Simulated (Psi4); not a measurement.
**C2H6Ga (SMILES C[Ga]C): UB2PLYP/6-31G(d) (density fitting for correlation, spherical functions)**

Aim: the energy change on altering one bond length of C2H6Ga at UB2PLYP/6-31G* (density fitting for correlation, spherical functions), from 2 runs. 

The results are computed with Psi4 1.11.

## 1. The system as given

C2H6Ga: 9 atoms, total charge 0, spin state doublet. As SMILES, `C[Ga]C`. Geometry: relaxed at PBE0-D4/def2-TZVP.

Bond lengths: C1–Ga2 1.998 Å, Ga2–C3 1.998 Å, C1–H4 1.095 Å, C1–H5 1.095 Å, C1–H6 1.089 Å, C3–H7 1.089 Å, C3–H8 1.095 Å, C3–H9 1.095 Å. Some angles: C1–Ga2–C3 118.1°, Ga2–C1–H4 108.6°, Ga2–C1–H5 108.9°, Ga2–C1–H6 113.3°, Ga2–C3–H7 113.3°, Ga2–C3–H8 108.8°, Ga2–C3–H9 108.7°, H4–C1–H5 107.9°, H4–C1–H6 109.0°, H5–C1–H6 109.1°.

## 2. A single-point energy at UB2PLYP/6-31G(d) (density fitting for correlation, spherical functions)

c2h6ga.xyz

```xyz
9
C2H6Ga
C     -1.246620     1.163020     0.175280
Ga     0.456630     0.385560     0.873010
C      1.273950    -1.139610    -0.126050
H     -2.014290     0.382510     0.177460
H     -1.092470     1.479700    -0.861100
H     -1.602690     2.011340     0.758180
H      2.201980    -1.496820     0.318200
H      1.469380    -0.822030    -1.155250
H      0.554120    -1.963680    -0.159730
```

job.py

```python
import psi4

psi4.set_memory(2200000000)
psi4.set_num_threads(1)
psi4.core.set_output_file('output.dat', False)

with open('c2h6ga.xyz') as f:
    atoms = ''.join(f.readlines()[2:])
mol = psi4.geometry('0 2\n' + atoms + 'symmetry c1\nno_reorient\nno_com')

psi4.set_options({
    'basis': '6-31G*',
    'reference': 'uks',
    'puream': True,
    'e_convergence': 1e-09,
    'd_convergence': 1e-08,
    'scf_type': 'pk',
    'dft_radial_points': 99,
    'dft_spherical_points': 590,
    'num_frozen_docc': 11,
    'maxiter': 100,
})

energy_value, wavefunction = psi4.energy("B2PLYP", molecule=mol, return_wfn=True)
print(f'B2PLYP energy: {energy_value:.10f} Eh')
for k, v in sorted(psi4.core.scalar_variables().items()):
    print(f'{k:45s} {v:18.10f}')
```

The run is started by

```console
python job.py
```

output.dat:

```text
[...]
  Running in c1 symmetry.
[...]
  Nuclear repulsion =  167.444230096275078
[...]
  Multiplicity = 2
[...]
  Nalpha       = 25
  Nbeta        = 24
[...]
    Number of basis functions: 72
[...]
   @UKS iter   1: -2002.00178383992125   -2.65058e+00   3.89400e-02 DIIS/ADIIS
[...]
   @UKS iter  14: -2003.71763225189352    2.27374e-13   5.04153e-09 DIIS
[...]
   @S^2 Observed:                7.535108441E-01
[...]
    Orbital Energies [Eh]
    ---------------------
    Alpha Occupied:
       1A   -375.162406     2A    -46.865809     3A    -41.444518
       4A    -41.442828     5A    -41.440915     6A    -10.591824
       7A    -10.591814     8A     -5.870297     9A     -4.076773
      10A     -4.071377    11A     -4.066065    12A     -0.967145
      13A     -0.964115    14A     -0.960737    15A     -0.960450
      16A     -0.956635    17A     -0.782757    18A     -0.768914
      19A     -0.462678    20A     -0.458948    21A     -0.450838
      22A     -0.449653    23A     -0.448134    24A     -0.321905
      25A     -0.208065
    Alpha Virtual:
[...]
  @UKS Final Energy: -2003.71763225189352
   => Energetics <=
    Nuclear Repulsion Energy =            167.4442300962750778
    One-Electron Energy =               -3123.3825498739215618
    Two-Electron Energy =                 994.1871829574199637
    DFT Exchange-Correlation Energy =     -41.9664954316669920
    Empirical Dispersion Energy =           0.0000000000000000
    VV10 Nonlocal Energy =                  0.0000000000000000
    Total Energy =                      -2003.7176322518935194
[...]
 Multipole Moments:
 ------------------------------------------------------------------------------------
     Multipole            Electronic (a.u.)      Nuclear  (a.u.)        Total (a.u.)
 ------------------------------------------------------------------------------------
 L = 1.  Multiply by 2.5417464519 to convert [e a0] to [Debye]
 Dipole X            :        -26.2474684           26.1453814           -0.1020870
 Dipole Y            :        -22.1654737           22.0792577           -0.0862160
 Dipole Z            :        -50.1528381           49.9576502           -0.1951878
 Magnitude           :                                                    0.2365444
[...]
```

The script printed:

```text
B2PLYP energy: -2003.8798405596 Eh
B2PLYP DOUBLE-HYBRID CORRECTION ENERGY             -0.1622083077
B2PLYP TOTAL ENERGY                             -2003.8798405596
CURRENT ENERGY                                  -2003.8798405596
CURRENT REFERENCE ENERGY                        -2003.7176322519
DD SOLVATION ENERGY                                 0.0000000000
DFT FUNCTIONAL TOTAL ENERGY                     -2003.7176322519
DFT TOTAL ENERGY                                -2003.8798405596
DFT VV10 ENERGY                                     0.0000000000
DFT XC ENERGY                                     -41.9664954317
DOUBLE-HYBRID CORRECTION ENERGY                    -0.1622083077
GRID ELECTRONS ALPHA                               24.9999997659
GRID ELECTRONS BETA                                23.9999997413
GRID ELECTRONS TOTAL                               48.9999995073
NUCLEAR REPULSION ENERGY                          167.4442300963
ONE-ELECTRON ENERGY                             -3123.3825498739
PCM POLARIZATION ENERGY                             0.0000000000
PE ENERGY                                           0.0000000000
SCF ITERATION ENERGY                            -2003.7176322519
SCF ITERATIONS                                     14.0000000000
SCF TOTAL ENERGY                                -2003.7176322519
TWO-ELECTRON ENERGY                               994.1871829574
XC GRID RADIAL POINTS                              99.0000000000
XC GRID SPHERICAL POINTS                          590.0000000000
XC GRID TOTAL POINTS                           501179.0000000000
```

Wall time 35 s (1 thread of AMD EPYC 7R43 (Zen 3), shared host); peak memory 1.1 GiB.

## 3. The distorted shape, same level

calc.inp

```
memory 2200 mb

molecule m {
  0 2
  C
  Ga 1 1.998082
  C 2 1.998068 1 118.10589
  H 1 1.094768 2 108.6413 3 60.86243
  H 1 1.094592 4 107.87259 2 117.84735
  H 1 1.08913 5 109.11293 4 -118.23839
  H 3 2.3961 2 113.26288 1 179.59205
  H 3 1.09467 2 108.76487 1 58.16359
  H 3 1.094706 8 107.87 2 117.75967
  symmetry c1
  no_reorient
  no_com
}

set basis 6-31G*
set reference uks
set puream true
set e_convergence 1e-09
set d_convergence 1e-08
set scf_type pk
set dft_radial_points 99
set dft_spherical_points 590
set num_frozen_docc 11
set maxiter 100

e_tot, wfn = energy('b2plyp', return_wfn=True)
```

The run is started by

```console
psi4 -i calc.inp -o calc.out -n 1
```

calc.out:

```text
[...]
  Running in c1 symmetry.
[...]
  Nuclear repulsion =  163.611761729508800
[...]
  Multiplicity = 2
[...]
  Nalpha       = 25
  Nbeta        = 24
[...]
    Number of basis functions: 72
[...]
   @UKS iter   1: -2001.37397906213505   -2.33445e+00   3.96398e-02 DIIS/ADIIS
[...]
   @UKS iter  19: -2003.55927219506748   -1.29603e-11   7.61663e-09 DIIS
[...]
   @S^2 Observed:                1.552804669E+00
[...]
    Orbital Energies [Eh]
    ---------------------
    Alpha Occupied:
       1A   -375.170127     2A    -46.873563     3A    -41.452098
       4A    -41.450629     5A    -41.448705     6A    -10.635765
       7A    -10.599681     8A     -5.878207     9A     -4.084330
      10A     -4.079692    11A     -4.073840    12A     -0.975034
      13A     -0.972040    14A     -0.969506    15A     -0.967915
      16A     -0.964869    17A     -0.789057    18A     -0.770340
      19A     -0.473787    20A     -0.465915    21A     -0.459694
      22A     -0.457651    23A     -0.362663    24A     -0.302992
      25A     -0.213115
    Alpha Virtual:
[...]
  @UKS Final Energy: -2003.55927219506748
   => Energetics <=
    Nuclear Repulsion Energy =            163.6117617295087996
    One-Electron Energy =               -3115.2891893686901312
    Two-Electron Energy =                 990.0260570955857702
    DFT Exchange-Correlation Energy =     -41.9079016514722724
    Empirical Dispersion Energy =           0.0000000000000000
    VV10 Nonlocal Energy =                  0.0000000000000000
    Total Energy =                      -2003.5592721950677060
[...]
 Multipole Moments:
 ------------------------------------------------------------------------------------
     Multipole            Electronic (a.u.)      Nuclear  (a.u.)        Total (a.u.)
 ------------------------------------------------------------------------------------
 L = 1.  Multiply by 2.5417464519 to convert [e a0] to [Debye]
 Dipole X            :         -0.0015901           -0.0002560           -0.0018461
 Dipole Y            :          5.9644898           -6.1551064           -0.1906166
 Dipole Z            :          1.9861603           -2.5204882           -0.5343279
 Magnitude           :                                                    0.5673133
[...]
```

Wall time 43 s (1 thread of AMD EPYC 7R43 (Zen 3), shared host); peak memory 1.1 GiB.

## 4. What came out

Level: UB2PLYP/6-31G* (density fitting for correlation, spherical functions), 11 core orbitals frozen.

| quantity | value |
| --- | --- |
| first shape: total energy | -2003.87984 Eh |
| first shape: HOMO energy (SCF part's orbitals) (highest over α and β) | -5.66 eV |
| first shape: LUMO energy (SCF part's orbitals) (lowest over α and β) | -0.65 eV |
| first shape: ⟨S²⟩ | 0.754 |
| distorted shape: total energy | -2003.71418 Eh |
| distorted shape: HOMO energy (SCF part's orbitals) (highest over α and β) | -5.80 eV |
| distorted shape: LUMO energy (SCF part's orbitals) (lowest over α and β) | -0.69 eV |
| distorted shape: ⟨S²⟩ | 1.553 |
| energy change with the C3–H7 bond stretched from 1.089 to 2.396 Å | 4.508 eV |

In words: With the C3–H7 bond stretched from 1.089 to 2.396 Å the energy rises by 4.51 eV (435 kJ/mol). The first shape isn't relaxed at this level, so the change isn't measured from a minimum. ⟨S²⟩ (distorted shape) is 1.55 where a pure doublet has 0.75: the reference is spin-contaminated.
